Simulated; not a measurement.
# Ti2VS4: the cost of one run

Method: DFT PBE, scalar-relativistic, plane waves, PAW.

## Step 1: Starting point

The structure is monoclinic, space group C2/m (No. 12). Conventional cell: a = 12.946 Å, b = 3.447 Å, c = 6.065 Å, α = 90.00°, β = 116.74°, γ = 90.00°. Ti (site symmetry m) is surrounded by 6 S at 2.42 to 2.56 Å. V (site symmetry 2/m) is surrounded by 6 S at 2.44 to 2.49 Å. Around S (site symmetry m) lie 3 Ti at 2.42 Å and 1 V at 2.44 Å. S (site symmetry m) has 2 V at 2.49 Å and 3 Ti at 2.52 to 2.56 Å as nearest neighbours.

Coordinates:

```cif
data_structure
_symmetry_space_group_name_H-M 'C2/m'
_symmetry_Int_Tables_number 12
_cell_length_a 12.9457
_cell_length_b 3.4473
_cell_length_c 6.0651
_cell_angle_alpha 90.000
_cell_angle_beta 116.736
_cell_angle_gamma 90.000
_cell_volume 241.73
loop_
_atom_site_label
_atom_site_type_symbol
_atom_site_symmetry_multiplicity
_atom_site_Wyckoff_symbol
_atom_site_fract_x
_atom_site_fract_y
_atom_site_fract_z
_atom_site_occupancy
Ti1 Ti 4 i 0.25698 0.00000 0.28660 1
V1 V 2 a 0.00000 0.00000 0.00000 1
S1 S 4 i 0.11695 0.00000 0.44805 1
S2 S 4 i 0.36607 0.00000 0.02382 1
```

The start is a polymorph listed in a database, not an invented cell.

## Step 2: Probe: one point on a coarse mesh

input.yaml reads:

```yaml
crystal:
  lattice:
    - [6.47282791, -1.72365797, 0.0]
    - [6.47282791, 1.72365797, 0.0]
    - [-2.72860408, 0.0, 5.4166646]
  atoms:
    - { symbol: Ti, position: [0.25697508, 0.25697508, 0.28659627], spin: 1.0 }
    - { symbol: Ti, position: [0.74302492, 0.74302492, 0.71340373], spin: 1.0 }
    - { symbol: V, position: [0.0, 0.0, 0.0], spin: 2.0 }
    - { symbol: S, position: [0.1169525, 0.1169525, 0.44804928] }
    - { symbol: S, position: [0.8830475, 0.8830475, 0.55195072] }
    - { symbol: S, position: [0.3660731, 0.3660731, 0.02381603] }
    - { symbol: S, position: [0.6339269, 0.6339269, 0.97618397] }
basis:
  ecutwfc: 420
kpoints:
  mp_grid: { grid: [6, 6, 4] }
hamiltonian:
  xc: pbe
scf:
  occupations: { method: gaussian, width: 0.1 }
  lower_state_search: "off"
output:
  forces: true
  stress: true
  eigenvalues: true
  populations: true
magnetization:
  spin_polarized: true
```

Launch:

```console
dft run input.yaml --threads 4 --pin off --max-ram 8192MiB --backend cpu --events-out ev --progress --plain --runs-dir out
```

Q: Estimate wall time and peak memory on 4 threads of Intel Xeon Platinum 8259CL at 2.50GHz (Skylake/Cascade Lake), shared host.

About 20 s, with a peak of 0.79 GiB.
